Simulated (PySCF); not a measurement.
**C₄H₈O₃Si: runs on many settings**

Which settings matter for C₄H₈O₃Si (`C=CO[SiH]1OCCO1`)?

The runs use PySCF 2.14.0, with density-fitted response routines of our own; the level of theory stands in each step. All values are computed, except where a source is named. Atoms count from 0, in the outputs and in this text.

## (1) Starting geometry

16 atoms, charge 0, multiplicity 1; geometry from: GFN2-xTB.

Bonds of the start (Å): C0–C1 1.32, C1–O2 1.34, O2–Si3 1.61, Si3–O4 1.63, O4–C5 1.40, C5–C6 1.55, C6–O7 1.40, O7–Si3 1.64, C0–H8 1.07, C0–H9 1.07, C1–H10 1.08, Si3–H11 1.46, C5–H12 1.09, C5–H13 1.09, C6–H14 1.09, C6–H15 1.09.

## (2) NMR shieldings: OLYP/pcSseg-1

Job settings and geometry (Å):

```
{"job": {"kind": "nmr", "xc": "OLYP", "basis": "pcSseg-1", "pop": false, "scf": {"guess": "atom"}, "grid": 3}, "charge": 0, "multiplicity": 1}
C      3.168157    -0.039893     0.248132
C      2.423639    -1.042279    -0.176695
O      1.081449    -1.108184    -0.131051
Si    -0.002744    -0.224760     0.666945
O     -1.414750    -1.038563     0.644750
C     -2.454778    -0.249412     0.148142
C     -1.914705     1.180291    -0.081737
O     -0.519109     1.113696    -0.121874
H      2.722695     0.837159     0.680365
H      4.237686    -0.072471     0.164821
H      2.847776    -1.931388    -0.627598
H      0.384620     0.084626     2.035437
H     -2.805247    -0.691890    -0.789111
H     -3.275333    -0.245104     0.870186
H     -2.271620     1.606977    -1.021079
H     -2.215334     1.830139     0.746438
```

Level: GIAO OLYP/pcSseg-1 NMR shielding, non-relativistic, gas phase.

Started as:

```sh
$ OMP_NUM_THREADS=1 python probes_run.py task.json out
```

The driver reads the jobs from task.json and runs them one after another.

The program printed:

```text
final grid: 196368 points
cycle   1  E = -671.6592683605  dE =  2.273e+00  |g| = 1.709e+00  |ddm| = 3.988e+00
cycle   2  E = -670.4430588036  dE =  1.216e+00  |g| = 2.880e+00  |ddm| = 5.192e+00
cycle   3  E = -672.2423985261  dE = -1.799e+00  |g| = 4.033e-01  |ddm| = 4.322e+00
cycle   4  E = -672.2641048816  dE = -2.171e-02  |g| = 2.375e-01  |ddm| = 4.649e-01
cycle   5  E = -672.2749513742  dE = -1.085e-02  |g| = 1.089e-01  |ddm| = 2.461e-01
cycle   6  E = -672.2777835373  dE = -2.832e-03  |g| = 3.172e-02  |ddm| = 1.091e-01
cycle   7  E = -672.2780096271  dE = -2.261e-04  |g| = 6.288e-03  |ddm| = 2.826e-02
cycle   8  E = -672.2780166387  dE = -7.012e-06  |g| = 2.730e-03  |ddm| = 6.849e-03
cycle   9  E = -672.2780180393  dE = -1.401e-06  |g| = 8.530e-04  |ddm| = 2.213e-03
cycle  10  E = -672.2780181835  dE = -1.441e-07  |g| = 2.176e-04  |ddm| = 8.448e-04
cycle  11  E = -672.2780181912  dE = -7.726e-09  |g| = 1.203e-04  |ddm| = 2.642e-04
cycle  12  E = -672.2780181941  dE = -2.888e-09  |g| = 2.995e-05  |ddm| = 1.132e-04
cycle  13  E = -672.2780181942  dE = -9.595e-11  |g| = 1.882e-05  |ddm| = 3.560e-05
converged SCF energy = -672.2780181942

GIAO shielding tensors (ppm)
atom      isotropic    diamagn.    paramagn.     s11        s22        s33       span
  0 C       91.233     257.811    -166.578      0.684    117.734    155.282    154.598
  1 C       37.277     243.798    -206.521    -62.579     71.913    102.496    165.075
  2 O      181.958     399.240    -217.281    125.679    166.388    253.808    128.129
  3 Si     389.502     885.964    -496.462    349.432    405.071    414.002     64.570
  4 O      285.064     398.489    -113.426    222.021    276.877    356.294    134.273
  5 C      117.564     244.143    -126.579     90.522    103.829    158.339     67.817
  6 C      116.218     243.558    -127.340     82.227    107.070    159.358     77.131
  7 O      274.311     400.831    -126.520    207.851    276.486    338.597    130.746
  8 H       27.395      34.772      -7.378     25.275     25.669     31.240      5.965
  9 H       27.398      27.873      -0.474     25.673     26.450     30.072      4.400
 10 H       25.262      28.008      -2.746     21.685     26.905     27.197      5.512
 11 H       26.883      32.470      -5.587     23.172     24.770     32.708      9.535
 12 H       27.352      29.420      -2.068     22.626     25.521     33.909     11.282
 13 H       27.555      27.710      -0.154     23.854     25.573     33.239      9.385
 14 H       27.265      28.853      -1.587     23.430     25.533     32.834      9.404
 15 H       27.394      28.984      -1.590     22.532     25.692     33.958     11.426
```

It took 41 s on 1 thread of Arm Neoverse V2, shared host; peak memory 0.72 GiB.

The references, computed at this level on geometries of the same kind, shield at (ppm): 1H TMS 31.74, 13C TMS 183.3, 29Si TMS 344.6, 17O H2O 336.0. Their shielding less the atom's gives the shift. The references are single molecules in the gas phase, so shifts against H2O, NH3, PH3, H3PO4 or CFCl3 are not on the usual liquid scales and can be off by tens of ppm. Atoms listed in one row are averaged.

```
   atoms                                                  environment  σ (ppm)  δ (ppm)
      C1                                 alkene carbon bearing oxygen     37.3    146.0
      C0                β carbon of an enol-ether or enamine type C=C     91.2     92.1
  C5, C6                                          sp3 CH2 bonded to O    116.9     66.4
     H10                  hydrogen on an alkene carbon bearing oxygen    25.26     6.48
     H11    hydrogen on a silicon bonded to 3 O, in a 5-membered ring    26.88     4.86
H12, H14                           hydrogen on an sp3 CH2 bonded to O    27.31     4.43
      H8  hydrogen on a β carbon of an enol-ether or enamine type C=C    27.39     4.35
      H9  hydrogen on a β carbon of an enol-ether or enamine type C=C    27.40     4.34
H13, H15                           hydrogen on an sp3 CH2 bonded to O    27.47     4.27
      O2                                       oxygen bonded to C, Si    182.0    154.0
  O4, O7                 oxygen bonded to C, Si, in a 5-membered ring    279.7     56.3
     Si3               silicon bonded to 3 O, H, in a 5-membered ring    389.5    -44.9
```

Ring of atoms Si3, O4, C5, C6, O7: NICS(0) -7.2, NICS(1) -2.5, NICS(1)zz -4.6 ppm (means of both faces).

The fields below are evaluated on a grid from the run's orbitals.

Frontier orbitals at OLYP/pcSseg-1, with the share of their density that lies nearest to each atom:

```
orbital  energy (eV)                                       lies on
   HOMO        -5.86                     C0 38 %; C1 23 %; O2 21 %
   LUMO        -0.37  C1 33 %; C0 25 %; H8, H9, H10 about 8 % each
```

ELF in a plane through or near 7 of the atoms.

Values, 10 rows by 14 columns:
```
0.00 0.00 0.00 0.00 0.00 0.00 0.00 0.00 0.00 0.00 0.00 0.00 0.00 0.00
0.00 0.00 0.00 0.00 0.00 0.00 0.00 0.00 0.00 0.01 0.00 0.00 0.00 0.00
0.00 0.00 0.00 0.02 0.55 0.10 0.00 0.37 0.03 0.58 0.22 0.00 0.00 0.00
0.00 0.00 0.77 0.36 0.96 0.69 0.05 0.84 0.45 0.91 0.44 0.00 0.00 0.00
0.00 0.03 1.00 0.95 0.43 0.06 0.12 0.81 0.75 0.30 0.10 0.00 0.00 0.00
0.00 0.00 0.71 0.38 0.74 0.47 0.71 0.19 0.07 0.79 0.20 0.01 0.00 0.00
0.00 0.00 0.00 0.58 0.61 0.78 0.80 0.24 0.40 0.79 0.57 0.01 0.00 0.00
0.00 0.00 0.01 0.98 0.94 0.31 0.64 0.05 0.31 0.46 0.58 0.00 0.00 0.00
0.00 0.00 0.00 0.13 0.17 0.00 0.02 0.00 0.01 0.01 0.01 0.00 0.00 0.00
0.00 0.00 0.00 0.00 0.00 0.00 0.00 0.00 0.00 0.00 0.00 0.00 0.00 0.00
```
The map spans 13.6 Å across and 8.3 Å up, centred on the molecule. Atoms in the plane (x, y in Å): C0 (-3.1, 0.5), C1 (-2.6, -0.7), O2 (-1.3, -1.0), C6 (2.1, 0.8), O7 (0.7, 0.9), H9 (-4.2, 0.6), H10 (-3.1, -1.6).

On the surface of density 0.002 e/bohr³ the electrostatic potential runs from -1.26 V near O4 to 1.13 V near H8.

## (3) NMR shieldings: mPW1PW91/pcSseg-1

Same as in step 2 but for these lines:

```diff
@@ -1,2 +1,2 @@
-{"job": {"kind": "nmr", "xc": "OLYP", "basis": "pcSseg-1", "pop": false, "scf": {"guess": "atom"}, "grid": 3}, "charge": 0, "multiplicity": 1}
+{"job": {"kind": "nmr", "xc": "mPW1PW91", "basis": "pcSseg-1", "pop": false, "scf": {"conv": 1e-07}}, "charge": 0, "multiplicity": 1}
 C      3.168157    -0.039893     0.248132
```

Level: GIAO mPW1PW91/pcSseg-1 NMR shielding, non-relativistic, gas phase.

The program printed:

```text
final grid: 133360 points
cycle   1  E = -672.1435349482  dE =  1.497e+00  |g| = 1.052e+00  |ddm| = 3.649e+00
cycle   2  E = -671.9326604920  dE =  2.109e-01  |g| = 1.513e+00  |ddm| = 1.810e+00
cycle   3  E = -672.3339588240  dE = -4.013e-01  |g| = 1.031e-01  |ddm| = 1.199e+00
cycle   4  E = -672.3354940271  dE = -1.535e-03  |g| = 5.622e-02  |ddm| = 1.068e-01
cycle   5  E = -672.3362111525  dE = -7.171e-04  |g| = 1.921e-02  |ddm| = 5.235e-02
cycle   6  E = -672.3362917386  dE = -8.059e-05  |g| = 4.817e-03  |ddm| = 1.657e-02
cycle   7  E = -672.3362962009  dE = -4.462e-06  |g| = 9.475e-04  |ddm| = 3.625e-03
cycle   8  E = -672.3362963487  dE = -1.478e-07  |g| = 3.195e-04  |ddm| = 7.384e-04
cycle   9  E = -672.3362963692  dE = -2.046e-08  |g| = 4.308e-05  |ddm| = 2.209e-04
converged SCF energy = -672.3362963692

GIAO shielding tensors (ppm)
atom      isotropic    diamagn.    paramagn.     s11        s22        s33       span
  0 C       87.676     259.330    -171.654    -11.611    116.776    157.864    169.474
  1 C       32.511     244.498    -211.987    -79.164     69.886    106.811    185.975
  2 O      193.005     399.301    -206.296    134.727    179.476    264.812    130.085
  3 Si     386.358     884.774    -498.415    352.434    398.501    408.140     55.705
  4 O      297.662     398.734    -101.072    235.556    286.850    370.582    135.026
  5 C      122.003     243.820    -121.816     94.267    108.824    162.920     68.652
  6 C      120.629     243.191    -122.562     86.557    111.687    163.643     77.085
  7 O      286.881     400.866    -113.985    221.096    286.676    352.869    131.773
  8 H       27.320      34.378      -7.058     25.123     25.426     31.411      6.289
  9 H       27.278      27.827      -0.549     25.526     26.185     30.123      4.597
 10 H       25.273      27.817      -2.544     21.658     26.878     27.284      5.626
 11 H       27.062      32.242      -5.181     23.319     24.902     32.963      9.644
 12 H       27.493      29.191      -1.698     22.693     25.619     34.169     11.476
 13 H       27.709      27.804      -0.096     23.757     25.654     33.716      9.959
 14 H       27.402      28.630      -1.228     23.362     25.564     33.280      9.919
 15 H       27.578      28.987      -1.409     22.617     25.831     34.286     11.669
```

Wall time 20 s (1 thread of Arm Neoverse V2, shared host); peak memory 0.83 GiB.

In short: δ C1 153.6, C0 98.4, C5 64.7, O2 141.8, H10 6.49, H11 4.70 ppm (means over like atoms).

## (4) Nuclear shieldings: PBE/pcSseg-1

Same as in step 3 but for these lines:

```diff
@@ -1,2 +1,2 @@
-{"job": {"kind": "nmr", "xc": "mPW1PW91", "basis": "pcSseg-1", "pop": false, "scf": {"conv": 1e-07}}, "charge": 0, "multiplicity": 1}
+{"job": {"kind": "nmr", "xc": "PBE", "basis": "pcSseg-1", "pop": false, "scf": {"damp": 0.2, "guess": "atom"}}, "charge": 0, "multiplicity": 1}
 C      3.168157    -0.039893     0.248132
```

Method: GIAO PBE/pcSseg-1 NMR shielding, non-relativistic, gas phase.

The program printed:

```text
damping 0.20 in the first 6 cycles
final grid: 133360 points
cycle   1  E = -671.1720518305  dE =  2.344e+00  |g| = 1.775e+00  |ddm| = 3.978e+00
cycle   2  E = -671.0213454965  dE =  1.507e-01  |g| = 1.993e+00  |ddm| = 3.212e+00
cycle   3  E = -670.7995620994  dE =  2.218e-01  |g| = 2.421e+00  |ddm| = 3.453e+00
cycle   4  E = -669.7600168093  dE =  1.040e+00  |g| = 3.204e+00  |ddm| = 5.307e+00
cycle   5  E = -668.9123006618  dE =  8.477e-01  |g| = 4.206e+00  |ddm| = 5.826e+00
cycle   6  E = -647.2213747147  dE =  2.169e+01  |g| = 7.456e+00  |ddm| = 3.157e+01
cycle   7  E = -586.5594448157  dE =  6.066e+01  |g| = 1.683e+01  |ddm| = 3.446e+01
cycle   8  E = -652.1558459962  dE = -6.560e+01  |g| = 9.337e+00  |ddm| = 1.516e+01
cycle   9  E = -645.1150920272  dE =  7.041e+00  |g| = 7.598e+00  |ddm| = 7.454e+00
cycle  10  E = -652.0617580556  dE = -6.947e+00  |g| = 6.721e+00  |ddm| = 1.516e+01
cycle  11  E = -668.1042777654  dE = -1.604e+01  |g| = 3.172e+00  |ddm| = 1.379e+01
cycle  12  E = -670.7861257705  dE = -2.682e+00  |g| = 2.114e+00  |ddm| = 4.751e+00
cycle  13  E = -671.5458058654  dE = -7.597e-01  |g| = 1.230e+00  |ddm| = 2.342e+00
cycle  14  E = -671.7424476719  dE = -1.966e-01  |g| = 6.524e-01  |ddm| = 1.016e+00
cycle  15  E = -671.8067119477  dE = -6.426e-02  |g| = 3.206e-01  |ddm| = 7.250e-01
cycle  16  E = -671.8255936096  dE = -1.888e-02  |g| = 1.303e-01  |ddm| = 3.292e-01
cycle  17  E = -671.8297540924  dE = -4.160e-03  |g| = 3.236e-02  |ddm| = 1.224e-01
cycle  18  E = -671.8299641729  dE = -2.101e-04  |g| = 1.042e-02  |ddm| = 2.869e-02
cycle  19  E = -671.8299863343  dE = -2.216e-05  |g| = 3.206e-03  |ddm| = 1.025e-02
cycle  20  E = -671.8299882316  dE = -1.897e-06  |g| = 1.569e-03  |ddm| = 3.840e-03
cycle  21  E = -671.8299885375  dE = -3.059e-07  |g| = 9.699e-04  |ddm| = 1.757e-03
cycle  22  E = -671.8299887535  dE = -2.160e-07  |g| = 9.758e-05  |ddm| = 8.259e-04
cycle  23  E = -671.8299887554  dE = -1.843e-09  |g| = 4.530e-05  |ddm| = 9.854e-05
cycle  24  E = -671.8299887558  dE = -3.624e-10  |g| = 1.707e-05  |ddm| = 3.461e-05
converged SCF energy = -671.8299887558

GIAO shielding tensors (ppm)
atom      isotropic    diamagn.    paramagn.     s11        s22        s33       span
  0 C       86.581     258.893    -172.312     -7.110    113.544    153.310    160.420
  1 C       31.067     244.659    -213.592    -72.982     65.845    100.338    173.320
  2 O      173.919     399.088    -225.169    113.536    159.772    248.449    134.914
  3 Si     371.058     885.909    -514.851    327.540    388.587    397.047     69.506
  4 O      285.012     398.600    -113.588    217.476    275.777    361.784    144.308
  5 C      115.979     244.896    -128.917     87.825    101.519    158.592     70.767
  6 C      114.321     244.334    -130.014     78.583    104.964    159.416     80.834
  7 O      273.121     400.625    -127.504    201.850    275.200    342.312    140.461
  8 H       27.227      34.548      -7.321     25.047     25.539     31.095      6.048
  9 H       27.256      27.822      -0.566     25.526     26.328     29.913      4.387
 10 H       25.141      27.849      -2.708     21.568     26.761     27.092      5.524
 11 H       26.566      32.232      -5.665     22.836     24.412     32.452      9.616
 12 H       27.232      29.356      -2.124     22.454     25.404     33.840     11.386
 13 H       27.441      27.757      -0.316     23.684     25.447     33.191      9.507
 14 H       27.121      28.776      -1.655     23.241     25.391     32.730      9.489
 15 H       27.267      29.006      -1.738     22.323     25.571     33.908     11.585
```

It took 43 s on 1 thread of Arm Neoverse V2, shared host; peak memory 0.77 GiB.

Key values: δ C1 151.6, C0 96.0, C5 67.5, O2 162.4, H10 6.50, H11 5.07 ppm (means over like atoms).

[end of part 1 of 2]
